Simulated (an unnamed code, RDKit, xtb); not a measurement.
**C5H4BrF2N: which of the isomers drawn lies lowest?**

Which of a sample of isomers of C5H4BrF2N is the most stable in the gas at 298.15 K, and what are its properties? The sample is small against all isomers, and the most stable one of this formula need not be in it.

The funnel: GFN2-xTB relaxations, single points with a density functional, relaxations at PBE0-D3(BJ)/def2-SVP, harmonic vibrations (at GFN2-xTB), and a last energy at a higher level. All values are calculated.

## Step 1: Possible bonding patterns

Isomers were taken from a list of plausible structures; this is a sample, not all of them. That gives 5 candidates.

```csv
label,SMILES,spin
c181,FC(F)=C(Br)[C@@H]1C=NC1,singlet
c665,NCC#C/C(F)=C(/F)Br,singlet
c711,FC(F)c1[nH]ccc1Br,singlet
c901,N#C/C=C/CC(F)(F)Br,singlet
c963,N#CC/C=C\C(F)(F)Br,singlet
```

Candidates are built by distance geometry, with a force field where one applies, in up to four conformers (letters a to d).

## Step 2: First filter: tight binding

All 13 starts are relaxed the same way. One of them, c901c (taken from a list of plausible isomers, embedded by distance geometry and MMFF94), in full:

start.xyz

```xyz
13
c901c
C      1.405844     0.608923    -3.218199
C      0.718794     0.284912    -2.016479
C      1.297439    -0.178724    -0.905626
C      0.576954    -0.573402     0.352582
C      0.749639    -2.025789     0.826228
Br    -0.152159    -3.242329    -0.411769
F      0.186569    -2.183116     2.060868
F      2.038060    -2.343959     0.917010
N      1.989140     0.883187    -4.158679
H     -0.396674     0.465270    -2.012938
H      2.379184    -0.379157    -0.926409
H      0.948044     0.080053     1.144164
H     -0.481007    -0.326465     0.304147
```

On the command line:

```
$ xtb start.xyz --gfn 2 --opt
```

The log of the run (excerpt; [...] marks lines left out):

```text
* xtb version 6.7.1
[...]
          :  # basis functions                  46          :
[...]
          :  # electrons                        50          :
[...]
          :  Hamiltonian                  GFN2-xTB          :
[...]
          :  net charge                          0          :
          :  unpaired electrons                  0          :
[...]
   *** convergence criteria satisfied after 14 iterations ***
[...]
   *** GEOMETRY OPTIMIZATION CONVERGED AFTER 13 ITERATIONS ***
[...]
   *** convergence criteria satisfied after 3 iterations ***
[...]
         ::                     SUMMARY                     ::
         :::::::::::::::::::::::::::::::::::::::::::::::::::::
         :: total energy             -29.147096007752 Eh    ::
         :: gradient norm              0.000862300988 Eh/a0 ::
         :: HOMO-LUMO gap              3.797613407214 eV    ::
         ::.................................................::
         :: SCC energy               -29.451723685761 Eh    ::
         :: -> isotropic ES            0.039074245161 Eh    ::
         :: -> anisotropic ES          0.002048039994 Eh    ::
         :: -> anisotropic XC          0.010339263514 Eh    ::
         :: -> dispersion             -0.010146365239 Eh    ::
         :: repulsion energy           0.304627678009 Eh    ::
         :: add. restraining           0.000000000000 Eh    ::
         :: total charge              -0.000000000000 e     ::
         :::::::::::::::::::::::::::::::::::::::::::::::::::::
[...]
        25        2.0000           -0.4424869             -12.0407 (HOMO)
        26                         -0.3029271              -8.2431 (LUMO)
[...]
     #   Z          covCN         q      C6AA      α(0)
     1   6          1.907     0.120    28.160     8.570
     2   6          2.891    -0.021    28.520     8.756
     3   6          2.906    -0.015    28.381     8.735
     4   6          3.858    -0.070    21.807     6.641
     5   6          3.460     0.387    16.711     6.157
     6  35          1.086    -0.123   188.418    22.132
     7   9          0.849    -0.195    11.182     3.951
     8   9          0.850    -0.193    11.158     3.946
     9   7          0.911    -0.206    25.480     7.301
    10   1          0.925     0.078     2.003     2.213
    11   1          0.925     0.070     2.088     2.260
    12   1          0.924     0.088     1.899     2.155
    13   1          0.924     0.081     1.973     2.197
[...]
     #   Z sym  total        # sym  WBO       # sym  WBO       # sym  WBO
 ---------------------------------------------------------------------------
     1   6      3.951 --     9      2.807     2      1.111
     2   6      3.991 --     3      1.843     1      1.111    10      0.940
     3   6      3.986 --     2      1.843     4      1.026    11      0.963
                             9      0.123
     4   6      3.983 --     3      1.026    13      0.967     5      0.962
                            12      0.944
     5   6      3.847 --     8      0.975     7      0.971     4      0.962
                             6      0.906
     6  35      1.055 --     5      0.906
     7   9      1.101 --     5      0.971
     8   9      1.105 --     5      0.975
     9   7      3.005 --     1      2.807     3      0.123
    10   1      0.994 --     2      0.940
[...]
molecular dipole:
                 x           y           z       tot (Debye)
 q only:       -0.452       0.834       0.445
   full:       -0.437       0.935       1.325       4.269
molecular quadrupole (traceless):
[...]
          | TOTAL ENERGY              -29.147096007752 Eh   |
          | GRADIENT NORM               0.000862300988 Eh/α |
          | HOMO-LUMO GAP               3.797613407214 eV   |
           -------------------------------------------------
[...]
```

## Step 3: Distinct minima at GFN2-xTB

13 of the 13 relaxations converged. 13 distinct structures remain:

| label | start | SMILES after | spin | energy (kcal/mol) |
| --- | --- | --- | --- | --- |
| c711a | drawn | FC(F)c1[nH]ccc1Br | singlet | 0.0 |
| c711b | drawn | FC(F)c1[nH]ccc1Br | singlet | 4.0 |
| c901c | drawn | N#C/C=C/CC(F)(F)Br | singlet | 43.5 |
| c901d | drawn | N#C/C=C/CC(F)(F)Br | singlet | 43.7 |
| c901a | drawn | N#C/C=C/CC(F)(F)Br | singlet | 43.7 |
| c901b | drawn | N#C/C=C/CC(F)(F)Br | singlet | 44.5 |
| c963a | drawn | N#CC/C=C\C(F)(F)Br | singlet | 45.6 |
| c963b | drawn | N#CC/C=C\C(F)(F)Br | singlet | 45.8 |
| c181b | drawn | FC(F)=C(Br)[C@@H]1C=NC1 | singlet | 56.5 |
| c181c | drawn | FC(F)=C(Br)[C@@H]1C=NC1 | singlet | 56.5 |
| c181a | drawn | FC(F)=C(Br)[C@@H]1C=NC1 | singlet | 57.2 |
| c665a | drawn | NCC#C/C(F)=C(/F)Br | singlet | 71.1 |
| c665b | drawn | NCC#C/C(F)=C(/F)Br | singlet | 73.5 |

## Step 4: Screening with a density functional

A choice of the minima (the low ones first, few conformers of a pattern, up to a cap) and the lowest that fell apart get a single point at r2SCAN-D4/def2-SVP on the tight-binding geometry, and one at HF/STO-3G for comparison. The lowest singlets are also tried as triplets at the same geometry (label ending in t). The first, c711a:

input.yaml

```yaml
basis:
  gaussian: {orbitals: def2-SVP}
crystal:
  periodic: [false, false, false]
  atoms:
    - {symbol: C, position_ang: [0.182160, 0.345030, -1.396618]}
    - {symbol: C, position_ang: [0.901324, -0.063936, -0.165256]}
    - {symbol: C, position_ang: [1.722970, 0.128876, 1.888164]}
    - {symbol: C, position_ang: [2.063620, -1.124072, 1.448471]}
    - {symbol: C, position_ang: [1.541265, -1.243403, 0.148431]}
    - {symbol: Br, position_ang: [1.683097, -2.740096, -0.979998]}
    - {symbol: F, position_ang: [-1.103096, 0.702069, -1.119508]}
    - {symbol: F, position_ang: [0.744379, 1.455209, -1.952304]}
    - {symbol: "N", position_ang: [1.027122, 0.758746, 0.915364]}
    - {symbol: H, position_ang: [0.162192, -0.447604, -2.158528]}
    - {symbol: H, position_ang: [0.650118, 1.692326, 0.961650]}
    - {symbol: H, position_ang: [1.932458, 0.604233, 2.825222]}
    - {symbol: H, position_ang: [2.615532, -1.872333, 1.979033]}
scf: {lower_state_search: off}
hamiltonian: {xc: {name: r2SCAN}, dispersion: d4}
```

On the command line:

```
$ dft run input.yaml --threads 4 --pin off --max-ram 7830MiB --events-out events.jsonl --progress --plain --runs-dir runs
```

The log of the run (excerpt; [...] marks lines left out):

```text
Warning: RAYON_NUM_THREADS=4 ignored (pool sized by the plan → 4); use --threads N
Functional definition: r2SCAN
  name "r2SCAN"
[...]
1835 factors; their error is unknown
[...]
mean field -82195.91798017 eV, -3020.6442713771 hartree, gradient 5.3e-6 eV, S^2 0.000000; 0 other end points of the search recorded, 0 dependent functions left out
reference -82195.91798882 eV, -3020.6442716949 hartree; 47, 47 occupied and 117, 117 virtual orbitals, 1835 factors
Total energy: -82196.02140858 eV, -3020.6480723010 hartree
Checks for a lower state left out: stability, starts, cluster_reference, orbital_swaps, neighbouring_geometries, increment
```

It took 3.3 s on 4 threads of Arm Neoverse V1, shared host; peak memory 0.24 GiB.

Relative energies in kcal/mol, each column from its lowest structure that stays in one piece:

```csv
label,SMILES,spin,GFN2-xTB,HF/STO-3G,r2SCAN-D4/def2-SVP
c711a,FC(F)c1[nH]ccc1Br,singlet,0.0,0.0,0.0
c711b,FC(F)c1[nH]ccc1Br,singlet,4.0,1.6,3.7
c901c,N#C/C=C/CC(F)(F)Br,singlet,43.5,12.3,22.7
c901d,N#C/C=C/CC(F)(F)Br,singlet,43.7,12.2,22.8
c711at,FC(F)c1[nH]ccc1Br,triplet,–,–,94.8
c901ct,N#C/C=C/CC(F)(F)Br,triplet,–,–,102.5
```

## Step 5: Third filter: density-functional geometries

3 candidates are relaxed at PBE0-D3(BJ)/def2-SVP (chosen among the lowest in one piece, one conformer a pattern, with other spins of them). The first, c711a:

input.yaml: that of step 4 with these lines changed.

```diff
@@ -1,3 +1 @@
-basis:
-  gaussian: {orbitals: def2-SVP}
 crystal:
@@ -13,3 +11,3 @@
     - {symbol: F, position_ang: [0.744379, 1.455209, -1.952304]}
-    - {symbol: "N", position_ang: [1.027122, 0.758746, 0.915364]}
+    - {symbol: N, position_ang: [1.027122, 0.758746, 0.915364]}
     - {symbol: H, position_ang: [0.162192, -0.447604, -2.158528]}
@@ -18,3 +16,11 @@
     - {symbol: H, position_ang: [2.615532, -1.872333, 1.979033]}
-scf: {lower_state_search: off}
-hamiltonian: {xc: {name: r2SCAN}, dispersion: d4}
+basis:
+  gaussian:
+    orbitals: def2-SVP
+hamiltonian:
+  xc: pbe0
+  dispersion: d3bj
+relax:
+  f_tol: 0.006
+scf:
+  lower_state_search: off
```

On the command line:

```
$ dft run input.yaml --threads 4 --pin off --max-ram 7830MiB --events-out events.jsonl --progress --plain --runs-dir runs
```

The log of the run (excerpt; [...] marks lines left out):

```text
Warning: RAYON_NUM_THREADS=4 ignored (pool sized by the plan → 4); use --threads N
[...]
Functional definition: PBE0
  name "PBE0"
[...]
1830 factors; integrals over basis functions are off by at most 3.9e-4 eV
[...]
mean field -82181.38332811 eV, -3020.1101327659 hartree, gradient 5.8e-6 eV, S^2 0.000000; 0 other end points of the search recorded, 0 dependent functions left out
[...]
reference -82181.38335268 eV, -3020.1101336686 hartree; 47, 47 occupied and 117, 117 virtual orbitals, 1830 factors
relax step   1: F+E_penalty+E_count = -82181.70809078 eV  Δ(F+E_penalty+E_count) = +0.000e0 eV  max|allowed force component| = 5.604e-1 eV/Å  Δτ_max = 0.0000 Å  (16 SCF iters, accepted)
[...]
relax step   5: F+E_penalty+E_count = -82181.73566977 eV  Δ(F+E_penalty+E_count) = +5.878e-5 eV  max|allowed force component| = 3.250e-2 eV/Å  Δτ_max = 0.0056 Å  (14 SCF iters, rejected (line search))
[...]
Atom 4 at     1.537626    -1.247679     0.136822 Å, force     0.001185     0.000058    -0.000683 eV/Å
Atom 5 at     1.682143    -2.740168    -0.977355 Å, force     0.000030     0.000734     0.000383 eV/Å
Atom 6 at    -1.104603     0.705964    -1.113415 Å, force     0.001504     0.000172     0.000399 eV/Å
Atom 7 at     0.752406     1.458091    -1.947250 Å, force    -0.000038    -0.001672     0.001481 eV/Å
Atom 8 at     1.023275     0.755776     0.907105 Å, force     0.001684    -0.001189     0.004900 eV/Å
Atom 9 at     0.167329    -0.452014    -2.151134 Å, force    -0.000051    -0.000214    -0.001446 eV/Å
Atom 10 at     0.642776     1.691468     0.956240 Å, force    -0.000687     0.001105     0.001163 eV/Å
Atom 11 at     1.932756     0.620681     2.838153 Å, force     0.000151     0.000319    -0.000824 eV/Å
Atom 12 at     2.629063    -1.886234     1.989243 Å, force    -0.000055     0.000533     0.001198 eV/Å
Dipole moment:     0.080466     0.228015     0.418867 e Å
Checks for a lower state left out: stability, starts, cluster_reference, orbital_swaps, neighbouring_geometries, increment
```

It took 23 s on 4 threads of Arm Neoverse V1, shared host; peak memory 0.51 GiB.

Energy change by step (eV): 0.0000, -0.0256, -0.0276, -0.0276, -0.0276, -0.0277.

After the run. Bond lengths: C1–C2 1.480 Å, C3–C4 1.380 Å, C2–C5 1.383 Å, C4–C5 1.417 Å, C5–Br6 1.868 Å, C1–F7 1.359 Å, C1–F8 1.358 Å, C2–N9 1.367 Å, C3–N9 1.360 Å, C1–H10 1.101 Å, N9–H11 1.011 Å, C3–H12 1.088 Å, C4–H13 1.087 Å. Some angles: C1–C2–C5 131.1°, C1–C2–N9 122.2°, C5–C2–N9 106.8°, C2–C1–F7 110.8°, C2–C1–F8 110.9°, F7–C1–F8 106.0°, C3–C4–C5 106.2°, C4–C3–N9 108.4°, C2–C5–C4 108.3°, C2–C5–Br6 125.7°.

## Step 6: Ranking at PBE0-D3(BJ)/def2-SVP

```
 label     spin  r2SCAN-D4/def2-SVP (kcal/mol)  PBE0-D3(BJ)/def2-SVP, relaxed (kcal/mol)     time
 c711a  singlet                            0.0                                       0.0     23 s
 c901c  singlet                           22.7                                      25.7     44 s
c711at  triplet                           94.8                                      79.6  3.2 min
```

c711a: Bond lengths: C1–C2 1.480 Å, C3–C4 1.380 Å, C2–C5 1.383 Å, C4–C5 1.417 Å, C5–Br6 1.868 Å, C1–F7 1.359 Å, C1–F8 1.358 Å, C2–N9 1.367 Å, C3–N9 1.360 Å, C1–H10 1.101 Å, N9–H11 1.011 Å, C3–H12 1.088 Å, C4–H13 1.087 Å. Some angles: C1–C2–C5 131.1°, C1–C2–N9 122.2°, C5–C2–N9 106.8°, C2–C1–F7 110.8°, C2–C1–F8 110.9°, F7–C1–F8 106.0°, C3–C4–C5 106.2°, C4–C3–N9 108.4°, C2–C5–C4 108.3°, C2–C5–Br6 125.7°.

c901c: Bond lengths: C1–C2 1.426 Å, C2–C3 1.340 Å, C3–C4 1.489 Å, C4–C5 1.516 Å, C5–Br6 1.951 Å, C5–F7 1.333 Å, C5–F8 1.337 Å, C1–N9 1.160 Å, C2–H10 1.095 Å, C3–H11 1.095 Å, C4–H12 1.106 Å, C4–H13 1.098 Å. Some angles: C1–C2–C3 122.8°, C2–C1–N9 179.1°, C2–C3–C4 123.5°, C3–C4–C5 113.6°, C4–C5–Br6 111.8°, C4–C5–F7 110.1°, C4–C5–F8 110.6°, Br6–C5–F7 108.4°, Br6–C5–F8 108.2°, F7–C5–F8 107.7°.

c711at: Bond lengths: C1–C2 1.484 Å, C3–C4 1.409 Å, C2–C5 1.509 Å, C4–C5 1.371 Å, C5–Br6 1.855 Å, C1–F7 1.355 Å, C1–F8 1.363 Å, C2–N9 1.407 Å, C3–N9 1.414 Å, C1–H10 1.104 Å, N9–H11 1.016 Å, C3–H12 1.091 Å, C4–H13 1.089 Å. Some angles: C1–C2–C5 123.5°, C1–C2–N9 119.2°, C5–C2–N9 105.5°, C2–C1–F7 109.4°, C2–C1–F8 111.7°, F7–C1–F8 106.9°, C3–C4–C5 107.8°, C4–C3–N9 110.4°, C2–C5–C4 108.4°, C2–C5–Br6 122.2°.

(Continued in part 2 of 2.)
